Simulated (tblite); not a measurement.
**BAsNH5 (SMILES B[AsH]N): GFN1-xTB**

What is the vertical singlet–triplet gap of BAsNH5 at GFN1-xTB? 

The results are computed with tblite 0.8.0.

8 further runs of the same task are left out: 3 that didn't finish, 5 set aside as unsound or not needed.

## (1) The structure to begin with

BAsNH5: 8 atoms, total charge 0, spin state singlet. SMILES: `B[AsH]N`. The shape comes from a force field and isn't a relaxed structure. This is one conformer, not always the lowest.

Bond lengths: B1–As2 1.987 Å, As2–N3 1.898 Å, B1–H4 1.123 Å, B1–H5 1.241 Å, As2–H6 1.570 Å, N3–H7 1.099 Å, N3–H8 1.045 Å. Angles: B1–As2–N3 90.5°, B1–As2–H6 93.0°, N3–As2–H6 93.3°, As2–B1–H4 122.2°, As2–B1–H5 120.1°, As2–N3–H7 104.8°, As2–N3–H8 105.6°, H4–B1–H5 117.6°, H7–N3–H8 102.9°.

## (2) The energy at GFN1-xTB

File xtb_job.py:

```python
import json
import numpy as np
from ase import Atoms
from tblite.ase import TBLite
from ase.units import Hartree
from ase.units import Debye

system = Atoms(
    symbols=["B", "As", "N", "H", "H", "H", "H", "H"],
    positions=[
        [-0.937600, 0.658000, -0.863900],
        [0.869100, 0.641100, -0.037500],
        [0.564200, -1.107800, 0.634100],
        [-1.525100, -0.283300, -1.039500],
        [-1.434100, 1.726600, -1.253200],
        [0.364200, 1.333900, 1.278200],
        [1.365900, -1.269700, 1.368500],
        [0.825700, -1.756000, -0.142500],
    ],
)
start = system.get_positions()

system.calc = TBLite(method="GFN1-xTB", spin_polarization=1.0)
print(f"Energy: {system.get_potential_energy() / Hartree:.6f} Eh")
print(f"Dipole: {np.linalg.norm(system.get_dipole_moment()) / Debye:.4f} D")
for a, q in zip(system, system.get_charges()):
    print(f"{a.symbol}{a.index + 1} {q:+.4f}")
json.dump(dict(energy=system.get_potential_energy(), forces=system.get_forces().tolist(), dipole=system.get_dipole_moment().tolist(), charges=system.get_charges().tolist(),
               symbols=system.get_chemical_symbols(), start=start.tolist(), final=system.positions.tolist()), open("results.json", "w"))
```

On the command line:

```console
python xtb_job.py
```

Standard output:

```text
------------------------------------------------------------
  cycle        total energy    energy error   density error
------------------------------------------------------------
      1     -9.423227693398  -9.4853345E+00   3.5736269E-01
      2     -9.233565235708   1.8966246E-01   2.3904157E-01
      3     -9.190834833940   4.2730402E-02   2.5302150E-01
      4     -9.601504015904  -4.1066918E-01   4.5401141E-02
      5     -9.608324879159  -6.8208633E-03   1.1057681E-02
      6     -9.608550226454  -2.2534729E-04   3.5954939E-03
      7     -9.608603822838  -5.3596384E-05   1.0205755E-03
      8     -9.608607543428  -3.7205899E-06   5.3659982E-04
      9     -9.608608785161  -1.2417332E-06   3.0778346E-05
     10     -9.608608790317  -5.1563092E-09   1.4610604E-05
------------------------------------------------------------

 total:                                   0.006 sec
Energy: -9.608609 Eh
Dipole: 1.9212 D
B1 +0.1832
As2 +0.0964
N3 -0.4686
H4 -0.0606
H5 -0.0943
H6 -0.0067
H7 +0.1706
H8 +0.1801
```

It took 0.24 s on 1 thread of Arm Neoverse N1, shared host.

## (3) The triplet, same level

File run.py:

```python
import json
import numpy as np
from ase import Atoms
from tblite.ase import TBLite
from ase.units import kcal, mol as mol_
from ase.units import Debye

atoms = Atoms(
    symbols=["B", "As", "N", "H", "H", "H", "H", "H"],
    positions=[
        [-0.937600, 0.658000, -0.863900],
        [0.869100, 0.641100, -0.037500],
        [0.564200, -1.107800, 0.634100],
        [-1.525100, -0.283300, -1.039500],
        [-1.434100, 1.726600, -1.253200],
        [0.364200, 1.333900, 1.278200],
        [1.365900, -1.269700, 1.368500],
        [0.825700, -1.756000, -0.142500],
    ],
)
start = atoms.get_positions()

atoms.calc = TBLite(method="GFN1-xTB", charge=0, multiplicity=3, spin_polarization=1.0)
print(f"Energy: {atoms.get_potential_energy() / (kcal / mol_):.6f} kcal/mol")
print(f"Dipole: {np.linalg.norm(atoms.get_dipole_moment()) / Debye:.4f} D")
print("Charges:", np.round(atoms.get_charges(), 4))
json.dump(dict(energy=atoms.get_potential_energy(), forces=atoms.get_forces().tolist(), dipole=atoms.get_dipole_moment().tolist(), charges=atoms.get_charges().tolist(),
               symbols=atoms.get_chemical_symbols(), start=start.tolist(), final=atoms.positions.tolist()), open("results.json", "w"))
```

On the command line:

```console
python run.py
```

Standard output:

```text
------------------------------------------------------------
  cycle        total energy    energy error   density error
------------------------------------------------------------
      1     -9.113401054416  -9.1755079E+00   4.7908833E-01
      2     -8.028605478030   1.0847956E+00   4.7658513E-01
      3     -8.322513039533  -2.9390756E-01   3.9605422E-01
      4     -9.297968415715  -9.7545538E-01   1.5917965E-01
      5     -9.474059752699  -1.7609134E-01   7.8432827E-02
      6     -9.513116823803  -3.9057071E-02   2.4106097E-02
      7     -9.511375226799   1.7415970E-03   2.3534190E-02
      8     -9.515119931246  -3.7447044E-03   6.0996642E-03
      9     -9.515312460345  -1.9252910E-04   2.4333182E-03
     10     -9.515341166511  -2.8706166E-05   4.4297330E-04
     11     -9.515338446433   2.7200777E-06   6.2690780E-04
     12     -9.515341575536  -3.1291024E-06   6.5298078E-05
     13     -9.515341564597   1.0938637E-08   4.7318066E-05
     14     -9.515341579693  -1.5096063E-08   9.3809836E-06
------------------------------------------------------------

 total:                                   0.008 sec
Energy: -5970.966989 kcal/mol
Dipole: 4.6671 D
Charges: [-0.0334  0.1445 -0.4031 -0.0339 -0.057  -0.0029  0.1894  0.1964]
```

Run time: 0.24 s. Hardware: 1 thread of Arm Neoverse N1, shared host.

## (4) What came out

Level: GFN1-xTB.

| quantity | value |
| --- | --- |
| singlet: total energy | -9.60861 Eh |
| singlet: dipole moment | 1.92 D |
| singlet: largest force on an atom | 3.153 eV/Å |
| triplet: total energy | -9.51534 Eh |
| triplet: dipole moment | 4.67 D |
| triplet: largest force on an atom | 3.562 eV/Å |
| vertical energy of the triplet above the singlet | 2.538 eV |

What this shows: At this shape the triplet lies 2.54 eV (245 kJ/mol) above the singlet. The largest force (singlet) is 3.15 eV/Å: the shape isn't a stationary point for this species at this level. Mulliken charges (singlet) run from -0.47 on N3 to +0.18 on B1. Mulliken charges (triplet) run from -0.40 on N3 to +0.20 on H8.
